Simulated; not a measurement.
# LuTe3: what a guessed cell relaxes into

Where does this trial cell of LuTe3 go when cell and atoms are let free?

Computed with an electronic-structure code (DFT PBE, scalar-relativistic, plane waves, PAW, unless a step's input says otherwise).

**1. The starting structure**

It takes space group P-6m2 (No. 187, hexagonal). The conventional cell has a = 4.251 Å, b = 4.251 Å, c = 8.817 Å, α = 90.00°, β = 90.00°, γ = 120.00°. Around Lu (site symmetry -6m2) lie 2 Te at 2.28 Å. Around Te (site symmetry 3m) lie 1 Lu at 2.28 Å. Te (site symmetry -6m2) is surrounded by 6 Te at 3.25 Å.

As a file:

```
CELL_PARAMETERS angstrom
4.25062 0.00000 0.00000
-2.12531 3.68115 0.00000
0.00000 0.00000 8.81707
ATOMIC_POSITIONS crystal
Lu 0.66667 0.33333 0.50000
Te 0.66667 0.33333 0.75803
Te 0.66667 0.33333 0.24197
Te 0.33333 0.66667 0.00000
```

The cell is invented: random cell by space group and Wyckoff sites (P-6m2, No. 187). The dimensions are guesses.

**2. The guess as it stands, on a coarse mesh**

input.yaml reads:

```yaml
crystal:
  lattice:
    - [4.25062458, 0.0, 0.0]
    - [-2.12531229, 3.68114887, 0.0]
    - [0.0, 0.0, 8.81707265]
  atoms:
    - { symbol: Lu, position: [0.66666667, 0.33333333, 0.5] }
    - { symbol: Te, position: [0.66666667, 0.33333333, 0.7580272] }
    - { symbol: Te, position: [0.66666667, 0.33333333, 0.2419728] }
    - { symbol: Te, position: [0.33333333, 0.66666667, 0.0] }
basis:
  ecutwfc: 420
kpoints:
  mp_grid: { grid: [6, 6, 2] }
hamiltonian:
  xc: pbe
scf:
  occupations: { method: gaussian, width: 0.1 }
  lower_state_search: "off"
output:
  forces: true
  stress: true
  eigenvalues: true
```

The run is started by

```sh
$ dft run input.yaml --threads 1 --pin off --max-ram 2560MiB --backend cpu --events-out ev --progress --plain --runs-dir out
```

The program printed, shortened:

```text
Warning: RAYON_NUM_THREADS=1 ignored (pool sized by the plan → 1); use --threads N
[...]
Pseudopotentials: kind: paw
Pseudopotential: Lu, paw, valence charge 25, recommended cutoff 420 eV (normal), Lu.paw
Pseudopotential: Te, paw, valence charge 16, recommended cutoff 420 eV (normal), Te.paw
Functional definition: PBE
[...]
Crystal: 4 atoms, lattice volume = 137.962 Å³
Basis set: ecut = 420 eV, 2687 PW (Γ), exchange–correlation on 60×60×120 points (8 copies of the dense FFT grid, shifted against one another)
Bands: 44, of which v1, the nominal top of the filled ones, is band 37 counted from 1 (36 counted from 0)
Symmetry: 12 space group operations
Space group: P-6m2 (ITA 187), of the structure as read, at distance tolerance 5.2e-5 Å
k-points: 14 of 72 (time reversal used)
[...]
SCF iter   1: F=—  HF=-35667.545812 eV  |F-HF|=—  |Δ(HF+E_count)|=         —  Δρ=1.10e-2  dr2=1.69e0  ethr=1.77e-3  ⟨swp⟩=8.6  Hψ=2977  notcnv=0
[...]
SCF iter  10: F=-35667.372801 eV  HF=-35667.372801 eV  |F-HF|=3.71e-10  |Δ(HF+E_count)|=   1.28e-8  Δρ=1.71e-6  dr2=5.55e-9  ethr=1.37e-10  ⟨swp⟩=8.4  Hψ=3345  notcnv=0
[...]
SCF converged after 10 iterations
Free energy (F): -35667.372801 eV
[...]
E sigma→0 (E₀):  -35667.362555 eV
Entropy (-TS):   -0.020492 eV (-5.123 meV/atom)
Fermi energy:    9.035432 eV
[...]
--- Forces (eV/Å), atoms counted from 1 ---
  atom   1  Lu    -0.00000000     0.00000000     0.00000000
  atom   2  Te    -0.00000000    -0.00000000     9.03792073
  atom   3  Te    -0.00000000    -0.00000000    -9.03792073
  atom   4  Te     0.00000000     0.00000000     0.00000000
[...]
--- Stress (GPa, compression-positive) ---
       -2.063596       0.000000       0.000000
        0.000000      -2.063596       0.000000
        0.000000       0.000000      49.183569
  P = ⅓ Tr σ = 15.0188 GPa (150.188 kbar)
--- Band table (eV; the first three rows and the last of 14) ---
[...]
```

Wall time 6 s (1 thread of Intel Xeon 6975P-C (Granite Rapids), shared host); peak memory 0.43 GiB.

From the probe: pressure 15.0 GPa, largest force 9.04 eV/Å, gap on this mesh none (metal). A guess like this is first relaxed loosely on the coarse mesh.

**3. Rough relaxation on the coarse mesh**

Changes to input.yaml since step 2:

```diff
@@ -23 +23,6 @@
   eigenvalues: true
+relax:
+  adjacent_minimum: "off"
+  f_tol: 0.04
+  max_steps: 70
+  cell: { stress_tol: 0.4 }
```

The run is started by

```sh
$ dft run input.yaml --threads 1 --pin off --max-ram 2560MiB --backend cpu --events-out ev --progress --plain --runs-dir out
```

The program printed:

```text
Warning: RAYON_NUM_THREADS=1 ignored (pool sized by the plan → 1); use --threads N
Engine: dft, x86_64-unknown-linux-gnu
[... 4 set-up lines as earlier in the session ...]
  parameter kappa = 0.804
  parameter beta = 0.06672455060314922
  exchange = pbe_x(kappa = kappa, mu = beta*pi^2/3)
  correlation = pbe_c(beta = beta)
Crystal: 4 atoms, lattice volume = 137.962 Å³
Basis set: ecut = 420 eV, 2687 PW (Γ), exchange–correlation on 60×60×120 points (8 copies of the dense FFT grid, shifted against one another)
Bands: 44, of which v1, the nominal top of the filled ones, is band 37 counted from 1 (36 counted from 0)
[... 2 set-up lines as earlier in the session ...]
k-points: 14 of 72 (time reversal used)
Non-local potential: Lu, projectors of the file, l = 0: 3, l = 1: 2, l = 2: 2, l = 3: 3
Non-local potential: Te, projectors of the file, l = 0: 2, l = 1: 2, l = 2: 2, l = 3: 2
PAW form: soft (Blöchl's): semilocal exchange-correlation on the pseudo side does not see the compensation charge
PAW one-centre angular grid: Lu, 590 points (default); XC on 64 Gauss nodes
PAW one-centre angular grid: Te, 590 points (default); XC on 64 Gauss nodes
Initial density: superposition of atomic densities (neutral atoms: chi_scale 0, normalization atom), corrected by the library's trained network
Initial wavefunctions: pseudopotential atomic-orbital guess
Functional: x = pbe(κ = 0.804, μ = 0.2195149727645171), c = pbe(β = 0.06672455060314922)
SCF iter   1: F=—  HF=-35667.545812 eV  |F-HF|=—  |Δ(HF+E_count)|=         —  Δρ=1.10e-2  dr2=1.69e0  ethr=1.77e-3  ⟨swp⟩=8.6  Hψ=2977  notcnv=0
preconditioner: auto → LDOS  [metal: Δε(μ)=0.063 eV  Ē_g=7.638 eV  σ=0.100 eV  W_gap=0.34  n_scr=36 (ndim 8)  ℏωp=18.7 eV  f_vac=0.021  D(μ)=3.17/eV (n_scr^D=22)  β→1.0]
SCF iter   2: F=—  HF=-35667.458621 eV  |F-HF|=—  |Δ(HF+E_count)|=   8.72e-2  Δρ=1.13e-2  dr2=5.43e-1  ethr=1.77e-3  ⟨swp⟩=3.5  Hψ=1350  notcnv=0  defer=26
SCF iter   3: F=—  HF=-35667.373865 eV  |F-HF|=—  |Δ(HF+E_count)|=   8.48e-2  Δρ=2.38e-3  dr2=9.08e-3  ethr=7.44e-4  ⟨swp⟩=2.9  Hψ=1168  notcnv=0  defer=26
SCF iter   4: F=—  HF=-35667.374015 eV  |F-HF|=—  |Δ(HF+E_count)|=   1.50e-4  Δρ=1.47e-3  dr2=5.76e-3  ethr=1.24e-5  ⟨swp⟩=3.1  Hψ=1578  notcnv=0  defer=23
SCF iter   5: F=—  HF=-35667.373091 eV  |F-HF|=—  |Δ(HF+E_count)|=   9.24e-4  Δρ=7.44e-4  dr2=8.80e-4  ethr=7.89e-6  ⟨swp⟩=3.0  Hψ=1301  notcnv=0  defer=21
SCF iter   6: F=—  HF=-35667.372714 eV  |F-HF|=—  |Δ(HF+E_count)|=   3.77e-4  Δρ=3.01e-4  dr2=2.86e-4  ethr=1.21e-6  ⟨swp⟩=3.0  Hψ=1333  notcnv=0  defer=21
SCF iter   7: F=—  HF=-35667.372771 eV  |F-HF|=—  |Δ(HF+E_count)|=   5.71e-5  Δρ=9.48e-5  dr2=1.96e-5  ethr=3.91e-7  ⟨swp⟩=2.0  Hψ=845  notcnv=0  defer=21
SCF iter   8: F=—  HF=-35667.372800 eV  |F-HF|=—  |Δ(HF+E_count)|=   2.90e-5  Δρ=2.39e-5  dr2=1.24e-6  ethr=2.69e-8  ⟨swp⟩=2.1  Hψ=858  notcnv=0  defer=21
SCF iter   9: F=—  HF=-35667.372801 eV  |F-HF|=—  |Δ(HF+E_count)|=   4.27e-7  Δρ=8.06e-6  dr2=1.58e-7  ethr=1.70e-9  ⟨swp⟩=2.2  Hψ=1130  notcnv=0  defer=21
SCF iter  10: F=-35667.372801 eV  HF=-35667.372801 eV  |F-HF|=3.78e-10  |Δ(HF+E_count)|=   1.47e-8  Δρ=1.75e-6  dr2=5.78e-9  ethr=1.37e-10  ⟨swp⟩=14.1  Hψ=3829  notcnv=0
SCF 1 converged in 10 iterations: F = -35667.372801 eV  dr2 = 5.78e-9
relax step   1: F+E_penalty+E_count = -35667.37280087 eV  Δ(F+E_penalty+E_count) = +0.000e0 eV  max|allowed force component| = 9.038e0 eV/Å  Δτ_max = 0.0000 Å  P = +15.019 GPa  Ω = 137.962 Å³  (10 SCF iters, dr2 threshold 1.00e-7 eV, accepted)
Crystal: 4 atoms, lattice volume = 142.371 Å³
Basis set: ecut = 420 eV, 2785 PW (Γ), exchange–correlation on 60×60×120 points (8 copies of the dense FFT grid, shifted against one another)
Initial density: handed on by an earlier stage of this run
Initial wavefunctions: those handed on with the density
iter 1 solved again at ethr=9.08e-4 eV; its pass at ethr=3.10e-3 eV (dr2=6.63e-1 eV) is discarded
SCF iter   1: F=—  HF=-35670.581809 eV  |F-HF|=—  |Δ(HF+E_count)|=         —  Δρ=1.30e-2  dr2=6.54e-1  ethr=9.08e-4  ⟨swp⟩=1.9  Hψ=4163  notcnv=0
preconditioner: auto → LDOS  [metal: Δε(μ)=0.068 eV  Ē_g=7.554 eV  σ=0.100 eV  W_gap=0.37  n_scr=36 (ndim 8)  ℏωp=18.4 eV  f_vac=0.019  D(μ)=6.49/eV (n_scr^D=50)  β→1.0]
SCF iter   2: F=—  HF=-35670.442831 eV  |F-HF|=—  |Δ(HF+E_count)|=   1.39e-1  Δρ=5.33e-3  dr2=5.23e-2  ethr=8.96e-4  ⟨swp⟩=4.3  Hψ=1258  notcnv=0
SCF iter   3: F=—  HF=-35670.472778 eV  |F-HF|=—  |Δ(HF+E_count)|=   2.99e-2  Δρ=5.28e-3  dr2=3.37e-2  ethr=7.16e-5  ⟨swp⟩=3.5  Hψ=1769  notcnv=0  defer=7
SCF iter   4: F=—  HF=-35670.445908 eV  |F-HF|=—  |Δ(HF+E_count)|=   2.69e-2  Δρ=2.43e-3  dr2=1.26e-2  ethr=4.62e-5  ⟨swp⟩=3.4  Hψ=1694  notcnv=0  defer=19
SCF iter   5: F=—  HF=-35670.440266 eV  |F-HF|=—  |Δ(HF+E_count)|=   5.64e-3  Δρ=7.73e-4  dr2=1.48e-3  ethr=1.73e-5  ⟨swp⟩=3.0  Hψ=1346  notcnv=0  defer=19
SCF iter   6: F=—  HF=-35670.439996 eV  |F-HF|=—  |Δ(HF+E_count)|=   2.70e-4  Δρ=2.49e-4  dr2=2.65e-4  ethr=2.02e-6  ⟨swp⟩=2.6  Hψ=1252  notcnv=0  defer=10
SCF iter   7: F=—  HF=-35670.440015 eV  |F-HF|=—  |Δ(HF+E_count)|=   1.92e-5  Δρ=1.01e-4  dr2=5.15e-5  ethr=3.62e-7  ⟨swp⟩=2.2  Hψ=919  notcnv=0  defer=10
SCF iter   8: F=—  HF=-35670.440010 eV  |F-HF|=—  |Δ(HF+E_count)|=   5.36e-6  Δρ=3.90e-5  dr2=7.51e-6  ethr=7.05e-8  ⟨swp⟩=1.9  Hψ=826  notcnv=0  defer=10
SCF iter   9: F=—  HF=-35670.440010 eV  |F-HF|=—  |Δ(HF+E_count)|=   5.11e-8  Δρ=9.87e-6  dr2=4.48e-7  ethr=1.03e-8  ⟨swp⟩=2.0  Hψ=1061  notcnv=0  defer=10
SCF iter  10: F=-35670.440009 eV  HF=-35670.440010 eV  |F-HF|=8.42e-8  |Δ(HF+E_count)|=   1.93e-8  Δρ=3.84e-6  dr2=1.07e-7  ethr=5.48e-10  ⟨swp⟩=12.9  Hψ=3950  notcnv=0
SCF 2 converged in 10 iterations: F = -35670.440009 eV  dr2 = 1.07e-7
relax step   2: F+E_penalty+E_count = -35670.44000945 eV  Δ(F+E_penalty+E_count) = -3.067e0 eV  max|allowed force component| = 2.651e0 eV/Å  Δτ_max = 0.1904 Å  P = +5.600 GPa  Ω = 142.371 Å³  energy of the carried Pulay correction = -1.004e-3 eV  (10 SCF iters, dr2 threshold 4.00e-7 eV, accepted)
Crystal: 4 atoms, lattice volume = 143.875 Å³
iter 1 solved again at ethr=2.21e-4 eV; its pass at ethr=3.10e-3 eV (dr2=1.61e-1 eV) is discarded
SCF iter   1: F=—  HF=-35671.179969 eV  |F-HF|=—  |Δ(HF+E_count)|=         —  Δρ=5.86e-3  dr2=1.59e-1  ethr=2.21e-4  ⟨swp⟩=2.1  Hψ=4529  notcnv=0
preconditioner: auto → Kerker (q_TF=auto, 2.437 Å⁻¹)  [metal: Δε(μ)=0.054 eV  Ē_g=7.484 eV  σ=0.100 eV  W_gap=0.30  n_scr=36 (ndim 8)  ℏωp=18.3 eV  f_vac=0.007  D(μ)=4.41/eV (n_scr^D=36)]
SCF iter   2: F=—  HF=-35671.155283 eV  |F-HF|=—  |Δ(HF+E_count)|=   2.47e-2  Δρ=3.96e-3  dr2=6.75e-2  ethr=2.18e-4  ⟨swp⟩=1.1  Hψ=619  notcnv=0
SCF iter   3: F=—  HF=-35671.143445 eV  |F-HF|=—  |Δ(HF+E_count)|=   1.18e-2  Δρ=1.60e-3  dr2=8.75e-3  ethr=9.24e-5  ⟨swp⟩=3.4  Hψ=1271  notcnv=0
SCF iter   4: F=—  HF=-35671.142503 eV  |F-HF|=—  |Δ(HF+E_count)|=   9.42e-4  Δρ=6.86e-4  dr2=8.38e-4  ethr=1.20e-5  ⟨swp⟩=3.0  Hψ=1583  notcnv=0  defer=8
SCF iter   5: F=—  HF=-35671.142136 eV  |F-HF|=—  |Δ(HF+E_count)|=   3.67e-4  Δρ=5.15e-4  dr2=7.12e-4  ethr=1.15e-6  ⟨swp⟩=3.3  Hψ=1516  notcnv=0  defer=8
SCF iter   6: F=—  HF=-35671.141941 eV  |F-HF|=—  |Δ(HF+E_count)|=   1.95e-4  Δρ=2.28e-4  dr2=1.58e-4  ethr=9.75e-7  ⟨swp⟩=2.5  Hψ=1180  notcnv=0  defer=8
SCF iter   7: F=—  HF=-35671.141934 eV  |F-HF|=—  |Δ(HF+E_count)|=   6.60e-6  Δρ=5.35e-5  dr2=6.66e-6  ethr=2.17e-7  ⟨swp⟩=2.9  Hψ=1377  notcnv=0  defer=8
SCF iter   8: F=—  HF=-35671.141938 eV  |F-HF|=—  |Δ(HF+E_count)|=   3.35e-6  Δρ=2.05e-5  dr2=9.46e-7  ethr=9.12e-9  ⟨swp⟩=2.9  Hψ=1297  notcnv=0  defer=8
SCF iter   9: F=-35671.141938 eV  HF=-35671.141938 eV  |F-HF|=3.38e-8  |Δ(HF+E_count)|=   2.50e-7  Δρ=6.83e-6  dr2=1.18e-7  ethr=5.48e-10  ⟨swp⟩=13.5  Hψ=4211  notcnv=0
SCF 3 converged in 9 iterations: F = -35671.141938 eV  dr2 = 1.18e-7
relax step   3: F+E_penalty+E_count = -35671.14193782 eV  Δ(F+E_penalty+E_count) = -7.019e-1 eV  max|allowed force component| = 1.239e0 eV/Å  Δτ_max = 0.0204 Å  P = +1.869 GPa  Ω = 143.875 Å³  energy of the carried Pulay correction = -1.339e-3 eV  (9 SCF iters, dr2 threshold 4.00e-7 eV, accepted)
[... 16 lines left out ...]
relax step   4: F+E_penalty+E_count = -35671.45722440 eV  Δ(F+E_penalty+E_count) = -3.153e-1 eV  max|allowed force component| = 3.851e-1 eV/Å  Δτ_max = 0.0119 Å  P = +0.770 GPa  Ω = 135.934 Å³  energy of the carried Pulay correction = +4.727e-4 eV  (11 SCF iters, dr2 threshold 4.00e-7 eV, accepted)
[... 14 lines left out ...]
relax step   5: F+E_penalty+E_count = -35671.48549301 eV  Δ(F+E_penalty+E_count) = -2.827e-2 eV  max|allowed force component| = 8.646e-2 eV/Å  Δτ_max = 0.0204 Å  P = +0.539 GPa  Ω = 134.808 Å³  energy of the carried Pulay correction = +7.382e-4 eV  (9 SCF iters, dr2 threshold 4.00e-7 eV, accepted)
[... 14 lines left out ...]
relax step   6: F+E_penalty+E_count = -35671.48802437 eV  Δ(F+E_penalty+E_count) = -2.531e-3 eV  max|allowed force component| = 1.212e-2 eV/Å  Δτ_max = 0.0084 Å  P = -0.371 GPa  Ω = 137.213 Å³  energy of the carried Pulay correction = +1.739e-4 eV  (9 SCF iters, dr2 threshold 4.00e-7 eV, accepted)
[... 13 lines left out ...]
relax step   7: F+E_penalty+E_count = -35671.48966199 eV  Δ(F+E_penalty+E_count) = -1.638e-3 eV  max|allowed force component| = 4.725e-3 eV/Å  Δτ_max = 0.0006 Å  P = -0.007 GPa  Ω = 136.082 Å³  energy of the carried Pulay correction = +4.379e-4 eV  (8 SCF iters, dr2 threshold 4.00e-7 eV, accepted)
Basis set: ecut = 420 eV, 2721 PW (Γ), exchange–correlation on 54×54×144 points (8 copies of the dense FFT grid, shifted against one another)
Initial wavefunctions: pseudopotential atomic-orbital guess (no wavefunctions were taken with the density)
iter 1 solved again at ethr=9.62e-8 eV; its pass at ethr=3.10e-3 eV (dr2=7.02e-5 eV) is discarded
SCF iter   1: F=—  HF=-35671.492612 eV  |F-HF|=—  |Δ(HF+E_count)|=         —  Δρ=3.85e-4  dr2=1.15e-5  ethr=9.62e-8  ⟨swp⟩=4.6  Hψ=5046  notcnv=0
preconditioner: auto → Kerker (q_TF=auto, 2.459 Å⁻¹)  [metal: Δε(μ)=0.055 eV  Ē_g=7.564 eV  σ=0.100 eV  W_gap=0.30  n_scr=36 (ndim 8)  ℏωp=18.8 eV  f_vac=0.000  D(μ)=5.23/eV (n_scr^D=50)]
SCF iter   2: F=—  HF=-35671.493531 eV  |F-HF|=—  |Δ(HF+E_count)|=   9.19e-4  Δρ=2.01e-4  dr2=3.48e-6  ethr=1.58e-8  ⟨swp⟩=2.7  Hψ=1274  notcnv=0
SCF iter   3: F=—  HF=-35671.493847 eV  |F-HF|=—  |Δ(HF+E_count)|=   3.16e-4  Δρ=2.81e-5  dr2=9.09e-7  ethr=4.77e-9  ⟨swp⟩=2.5  Hψ=1158  notcnv=0
SCF iter   4: F=—  HF=-35671.493847 eV  |F-HF|=—  |Δ(HF+E_count)|=   1.73e-7  Δρ=7.90e-6  dr2=4.55e-8  ethr=1.25e-9  ⟨swp⟩=3.0  Hψ=1248  notcnv=0
SCF iter   5: F=—  HF=-35671.493847 eV  |F-HF|=—  |Δ(HF+E_count)|=   1.10e-7  Δρ=3.64e-6  dr2=1.74e-8  ethr=6.23e-11  ⟨swp⟩=3.0  Hψ=1479  notcnv=0
SCF iter   6: F=—  HF=-35671.493847 eV  |F-HF|=—  |Δ(HF+E_count)|=   5.52e-8  Δρ=1.37e-6  dr2=6.57e-9  ethr=2.39e-11  ⟨swp⟩=2.3  Hψ=1126  notcnv=0
SCF iter   7: F=-35671.493847 eV  HF=-35671.493847 eV  |F-HF|=4.29e-10  |Δ(HF+E_count)|=   1.62e-9  Δρ=5.68e-7  dr2=1.15e-9  ethr=3.51e-12  ⟨swp⟩=7.6  Hψ=3395  notcnv=0
SCF 8 converged in 7 iterations: F = -35671.493847 eV  dr2 = 1.15e-9
relax step   8: F+E_penalty+E_count = -35671.49384733 eV  Δ(F+E_penalty+E_count) = -4.185e-3 eV  max|allowed force component| = 5.430e-3 eV/Å  Δτ_max = 0.0000 Å  P = +0.044 GPa  Ω = 136.082 Å³  stress off target by 1.85e-1 GPa  SCF on the basis re-selected at this cell (its energy is not comparable with the rows above)  (7 SCF iters)
basis re-selected at this cell: Δ(F+E_penalty+E_count) = -4.185e-3 eV, ΔP = +0.051 GPa vs the last step (what re-selecting the basis moved, of the pressure what is left beyond the Pulay correction that the steps carried, after the strain that the cell walked since its last selection, with what the two solves' SCF thresholds leave and, on support functions, any second-order correction that the steps lacked; it is no measure of the basis error at this ecutwfc). The dense FFT grid was sized anew with the basis: this SCF ran on 27×27×72 points, the steps before it on 30×30×60, so part of this shift can come from that change (see relax.cell in the input reference). This SCF's stress stands 1.85e-1 GPa from its target on what of the cell is left free (relax.cell.stress_tol is 4.00e-1 GPa) and its largest allowed force component is 5.43e-3 eV/Å (relax.f_tol is 4.00e-2 eV/Å): within both
SCF converged after 7 iterations
Free energy (F): -35671.493847 eV
Harris-Foulkes:  -35671.493847 eV  (|F-HF|=4.29e-10)
Internal energy: -35671.467713 eV  (E = F + TS)
E sigma→0 (E₀):  -35671.480780 eV
Entropy (-TS):   -0.026135 eV (-6.534 meV/atom)
Fermi energy:    9.468813 eV
--- Per-component energies (eV) ---
  E_band       = -890.155601
  E_kinetic    = 954.171546
  E_local      = -11375.903529  (includes V_loc(G=0)·N_el)
  E_nonlocal   = -353.662247
  E_hartree    = 5618.802283
  E_xc         = -588.124272
  E_vxc        = -566.741943  (∫ρ·V_xc dr)
  E_paw        = -21360.462758  (= ΣΔE_a)
  E_vpaw       = -785.625210  (= ΣTr[D̂ρ^β])
  E_aug_tail   = -0.000476  (compensation charges beyond the density's cutoff)
  E_ewald      = -8566.288260
  E_smearing   = -0.026135  (= −TS)
  E_closure    = 0.000000  (closes the sum)
  Σ components = -35671.493847   (vs F -35671.493847, Δ=0.00e0)
--- Forces (eV/Å), atoms counted from 1 ---
  atom   1  Lu    -0.00000000     0.00000000     0.00000000
  atom   2  Te     0.00000000     0.00000000    -0.00542984
  atom   3  Te     0.00000000     0.00000000     0.00542984
  atom   4  Te     0.00000000    -0.00000000     0.00000000
  max |Σ_I F_I| component: 9.25e-18 eV/Å
--- Stress (GPa, compression-positive) ---
       -0.026778       0.000000       0.000000
        0.000000      -0.026778       0.000000
        0.000000       0.000000       0.184734
  P = ⅓ Tr σ = 0.0437 GPa (0.437 kbar)
--- Band table (eV; the first three rows and the last of 14) ---
  k-point 0: bands = ["-47.5840", "-28.3461", "-28.3153", "-28.3153", "-28.2456", "-28.2456", "-27.4140", "-27.4131", "-27.3914", "-27.3914", "-27.3911", "-27.3911", "-27.3747", "-27.3747", "-27.3741", "-27.3741", "-18.2142", "-18.1934", "-18.1934", "-4.1597", "-2.2612", "-0.5044", "3.6542", "3.6883", "3.6993", "3.6993", "3.7095", "3.7307", "3.7307", "5.3184", "5.7507", "8.1586", "8.1586", "8.1825", "9.4535", "9.4535", "10.4235", "10.4235", "10.6660", "11.5053", "11.5053", "12.6767", "13.0564", "13.0564"]
  k-point 1: bands = ["-47.5840", "-28.3460", "-28.3153", "-28.3153", "-28.2456", "-28.2456", "-27.4146", "-27.4125", "-27.3914", "-27.3914", "-27.3911", "-27.3911", "-27.3747", "-27.3747", "-27.3741", "-27.3741", "-18.2142", "-18.1934", "-18.1934", "-4.1378", "-2.3796", "-0.3056", "3.6542", "3.6883", "3.6993", "3.6993", "3.7276", "3.7308", "3.7308", "4.3515", "7.1475", "7.7406", "8.1247", "8.1247", "9.6730", "9.6730", "10.1956", "10.1956", "10.5633", "11.5026", "11.5026", "13.0551", "13.0551", "13.5302"]
  k-point 2: bands = ["-47.5833", "-28.3455", "-28.3156", "-28.3154", "-28.2455", "-28.2443", "-27.4134", "-27.4125", "-27.3920", "-27.3916", "-27.3916", "-27.3911", "-27.3746", "-27.3742", "-27.3734", "-27.3730", "-18.2155", "-18.2114", "-18.1989", "-3.8819", "-2.0414", "-0.4742", "3.6595", "3.6819", "3.6987", "3.7016", "3.7126", "3.7266", "3.7300", "5.4752", "5.4798", "7.2495", "7.6383", "7.8047", "8.4030", "9.1477", "9.8406", "10.6315", "11.0587", "11.1384", "11.9385", "12.3664", "12.9009", "13.4645"]
  k-point 13: bands = ["-47.5810", "-28.3434", "-28.3167", "-28.3157", "-28.2426", "-28.2424", "-27.4118", "-27.4097", "-27.3932", "-27.3931", "-27.3930", "-27.3916", "-27.3719", "-27.3718", "-27.3716", "-27.3716", "-18.2553", "-18.2552", "-18.2016", "-1.9214", "-1.3341", "-1.1491", "3.6600", "3.6797", "3.7027", "3.7030", "3.7094", "3.7172", "3.7197", "4.5611", "4.7481", "5.0064", "6.4576", "6.6231", "7.1942", "8.3372", "9.4106", "10.1582", "11.0475", "11.3838", "11.6313", "11.9442", "12.8611", "14.6328"]
--- Relaxed structure (7 steps of the walk, 7 accepted, 1 SCFs on fresh bases) ---
  F+E_penalty+E_count = -35671.49384733 eV   max|allowed force component| = 5.430e-3 eV/Å   (the final SCF, on the basis selected at the relaxed cell)
  cell:  # Å, volume = 136.0823 Å³
    - [3.933531433426739, -8.449644675475287e-34, 0.0]
    - [-1.9667657167133694, 3.4065381479321735, 0.0]
    - [0.0, 0.0, 10.155601443841249]
  atoms:
    - { symbol: Lu, position: [0.6666666666666667, 0.33333333333333337, 0.5000000000000001] }
    - { symbol: Te, position: [0.6666666666666667, 0.33333333333333337, 0.7866221783243538] }
    - { symbol: Te, position: [0.6666666666666667, 0.33333333333333337, 0.21337782167564637] }
    - { symbol: Te, position: [0.3333333333333334, 0.6666666666666667, 0.0] }
```

Run time: 50 s. Hardware: 1 thread of Intel Xeon 6975P-C (Granite Rapids), shared host; peak memory 0.46 GiB.

Relaxation path:

| step | E - E(step 1) (eV/cell) | largest force component (eV/Å) | pressure (GPa) | volume (Å³) |
| --- | --- | --- | --- | --- |
| 1 | 0.0000 | 9.0379 | 15.02 | 137.96 |
| 2 | -3.0672 | 2.6508 | 5.60 | 142.37 |
| 3 | -3.7691 | 1.2390 | 1.87 | 143.87 |
| 4 | -4.0844 | 0.3851 | 0.77 | 135.93 |
| 5 | -4.1127 | 0.0865 | 0.54 | 134.81 |
| 6 | -4.1152 | 0.0121 | -0.37 | 137.21 |
| 7 | -4.1169 | 0.0047 | -0.01 | 136.08 |
| 8 | -4.1210 | 0.0054 | 0.04 | 136.08 |

Step 1 is the start. Step 8 repeats the geometry before it on a plane-wave basis chosen anew for that cell, so its energy need not be comparable with the rows above.

|  | before | after | change |
| --- | --- | --- | --- |
| a (Å) | 4.251 | 3.934 | -7.5 % |
| b (Å) | 4.251 | 3.934 | -7.5 % |
| c (Å) | 8.817 | 10.156 | +15.2 % |
| volume (Å³/atom) | 34.49 | 34.02 | -1.4 % |
| shortest distance (Å) | 2.275 | 2.911 | +27.9 % |
| space group (0.01 Å) | P-6m2 | P-6m2 | same |

The run keeps the 12 symmetry operations of the start, so it could not have lowered the symmetry.

[end of part 1 of 2]
